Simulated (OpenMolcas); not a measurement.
# Cl, step by step

We compute a series of 9 runs (ROHF/6-31G*, CASSCF(7,4)/6-31G*, CASPT2(7,4)/6-31G*, CASPT2[IPEA 0](7,4)/6-31G*, SC-NEVPT2(7,4)/6-31G*, PC-NEVPT2(7,4)/6-31G*, MC-PDFT[tPBE](7,4)/6-31G*, MC-PDFT[ftPBE](7,4)/6-31G*, and more) of Cl. 

The results are computed with OpenMolcas 26.06.

**1. A single-point energy at ROHF/6-31G(d) (spherical functions) (run 1)**

Contents of step1.input:

```
* Cl Hartree-Fock
&GATEWAY
BasLib=$CurrDir
Coord
1
angstrom
Cl       0.000000       0.000000       0.000000
Basis=6-31Gs
Group=NoSym
&SEWARD
&SCF
UHF
Spin=2
PrOrbitals=1 2
&RASSCF
FileOrb=$Project.UnaOrb
Spin=2
Nactel=1 0 0
Inactive=8
Ras2=1
OutOrbitals=Canonical
OrbListing=Few
```

The basis set 6-31G* is read from a file made from the Basis Set Exchange's data (not shown).

Command:

```bash
export MOLCAS_MEM=1860
pymolcas step1.input > step1.log
```

What it wrote (excerpt; [...] marks lines left out):

```text
--- Start Module: gateway ---
[...]
--- Stop Module: gateway /rc=_RC_ALL_IS_WELL_ ---
[...]
      Basis functions           18
[...]
--- Start Module: scf ---
[...]
       Convergence after   8 Iterations
[...]
::    Total SCF energy                               -459.4465087523
[...]
      Total spin, S                                     0.5024915710
[...]
--- Stop Module: scf /rc=_RC_ALL_IS_WELL_ ---
--- Start Module: rasscf ---
[...]
      Number of active orbitals                  1
[...]
      Spin quantum number                      0.5
[...]
      Active orbitals                            1
[...]
      Number of CSFs                             1
[...]
      Number of root(s) required                 1
[...]
      Convergence after  7 iterations
[...]
      printout of CI-coefficients larger than  0.05 for root  1
      energy=    -459.442781
      conf/sym  1     Coeff  Weight
             1  u   1.00000 1.00000
      Natural orbitals and occupation numbers for root  1
      sym 1:   1.000000
      ************************************************************************************************************************
      *                                                    Final results                                                     *
[...]
::    RASSCF root number  1 Total energy:   -459.44278076
[...]
      Total electronic charge=   17.000000
      Total            charge=   -0.000000
[...]
      Dipole Moment (debye):
      Origin of the operator (angstrom)=    0.0000    0.0000    0.0000
                   X=  6.2640E-15               Y=  3.7431E-15               Z=  2.9345E-15           Total=  7.8651E-15
      Quadrupole Moment (debye*angstrom):
[...]
--- Stop Module: rasscf /rc=_RC_ALL_IS_WELL_ ---
[...]
```

Run time: 3.9 s. Hardware: 1 thread of AMD EPYC 7R43 (Zen 3), shared host; peak memory 0.37 GiB.

**2. The Cl atom: the energy at CASSCF(7,4)/6-31G(d) (spherical functions) (run 2)**

Contents of step2.input:

```
>>> EXPORT MOLCAS_PRINT=2

&GATEWAY
  BasLib=$CurrDir
  Coord
  1
  angstrom
  Cl       0.000000       0.000000       0.000000
  Basis=6-31Gs
  Group=NoSym

&SEWARD

&RASSCF
  FileOrb=$CurrDir/step1.RasOrb
  Spin=2
  Nactel=7 0 0
  Inactive=5
  Ras2=4
  OrbListing=Few
  OrbAppear=Compact
```

The basis set 6-31G* is read from a file made from the Basis Set Exchange's data (not shown).

Command:

```bash
export MOLCAS_MEM=1860
pymolcas step2.input > step2.log
```

What it wrote (excerpt; [...] marks lines left out):

```text
--- Start Module: gateway ---
[...]
--- Stop Module: gateway /rc=_RC_ALL_IS_WELL_ ---
--- Start Module: seward ---
[...]
      Basis functions           18
--- Stop Module: seward /rc=_RC_ALL_IS_WELL_ ---
[...]
--- Start Module: rasscf ---
[...]
      Number of active orbitals                  4
[...]
      Spin quantum number                      0.5
[...]
      Active orbitals                            4
[...]
      Number of CSFs                             4
[...]
      Number of root(s) required                 1
[...]
 ###    WARNING: Problems in orbital optimization.                           ###
 ###############################################################################
  Warning: In symmetry  1, orbital p=   6 has diagonal density matrix element D(p,p) close to two. (2 - D(p,p))=  0.000000E+00
[...]
 ###    WARNING: Problems in orbital optimization.                           ###
 ###############################################################################
  Warning: In symmetry  1, orbital p=   6 has diagonal density matrix element D(p,p) close to two. (2 - D(p,p))=  0.000000E+00
[...]
 ###    WARNING: Problems in orbital optimization.                           ###
 ###############################################################################
  Warning: In symmetry  1, orbital p=   6 has diagonal density matrix element D(p,p) close to two. (2 - D(p,p))=  8.881784E-16
[...]
      Convergence after  4 iterations
[...]
      printout of CI-coefficients larger than  0.05 for root  1
      energy=    -459.442781
      conf/sym  1111     Coeff  Weight
             1  222u   1.00000 1.00000
      Natural orbitals and occupation numbers for root  1
      sym 1:   2.000000   2.000000   2.000000   1.000000
      ************************************************************************************************************************
      *                                                    Final results                                                     *
[...]
::    RASSCF root number  1 Total energy:   -459.44278076
[...]
      Total electronic charge=   17.000000
      Total            charge=   -0.000000
[...]
      Dipole Moment (debye):
      Origin of the operator (angstrom)=    0.0000    0.0000    0.0000
                   X=  2.1383E-15               Y= -3.6028E-15               Z=  8.1621E-16           Total=  4.2683E-15
      Quadrupole Moment (debye*angstrom):
[...]
--- Stop Module: rasscf /rc=_RC_ALL_IS_WELL_ ---
[...]
```

Run time: 2.9 s. Hardware: 1 thread of AMD EPYC 7R43 (Zen 3), shared host; peak memory 0.37 GiB.

Runs 3 to 8 aren't shown in full; the table further down has their settings and results.

**3. The Cl atom: the energy at MRCI(7,4)/6-31G(d) (spherical functions) (run 9)**

Contents of step9.inp:

```
* Cl MRCI
>>> EXPORT MOLCAS_PRINT=2

&GATEWAY
  BasLib=$CurrDir
  Coord
  1
  angstrom
  Cl       0.000000       0.000000       0.000000
  Basis=6-31Gs
  Group=NoSym

&SEWARD

&RASSCF
  FileOrb=$CurrDir/step2.RasOrb
  Spin=2
  Nactel=7 0 0
  Inactive=5
  Ras2=4
  OrbListing=Few
  OrbAppear=Compact

&MOTRA
  LumOrb
  Frozen=5

&GUGA
  Electrons=7
  Spin=2
  Inactive=0
  Active=4
  CIAll=1

&MRCI
  SDCI
```

The basis set 6-31G* is read from a file made from the Basis Set Exchange's data (not shown).

Run the same way, it converges to -459.56276 Eh (log not shown).

**4. All runs side by side**

```csv
run,level,active rule,inactive,energy (Eh),dipole moment (D) of the reference,wall time
1,ROHF/6-31G* (spherical functions),–,–,-459.442781,0.00,3.9 s
2,"CASSCF(7,4)/6-31G* (spherical functions)",full valence,5,-459.442781,0.00,2.9 s
3,"CASPT2(7,4)/6-31G* (spherical functions)",full valence,5,-459.550467,0.00,3.3 s
4,"CASPT2[IPEA 0](7,4)/6-31G* (spherical functions)",full valence,5,-459.553541,0.00,3.3 s
5,"SC-NEVPT2(7,4)/6-31G* (spherical functions)",full valence,5,-459.537353,0.00,3.3 s
6,"PC-NEVPT2(7,4)/6-31G* (spherical functions)",full valence,5,-459.537854,0.00,3.6 s
7,"MC-PDFT[tPBE](7,4)/6-31G* (spherical functions)",full valence,5,-459.915802,0.00,3.6 s
8,"MC-PDFT[ftPBE](7,4)/6-31G* (spherical functions)",full valence,5,-460.005365,0.00,3.6 s
9,"MRCI(7,4)/6-31G* (spherical functions)",full valence,5,-459.562765,0.00,3.6 s
```

**5. Outcome**

| quantity | value |
| --- | --- |
| Cl atom, run 9: total energy | -459.56276 Eh |
| Cl atom, run 9: dipole moment (CASSCF density) | 0.00 D |

In words: Below the ROHF energy at the same shape and in the same basis (6-31G*): CASSCF(7,4) +0.0 mEh; CASPT2(7,4) -107.7 mEh; CASPT2[IPEA 0](7,4) -110.8 mEh; SC-NEVPT2(7,4) -94.6 mEh; PC-NEVPT2(7,4) -95.1 mEh; MRCI(7,4) -120.0 mEh. Active-space methods hold only the correlation inside their space unless a perturbation or CI step follows. All runs together took 31 s, the longest 3.9 s.
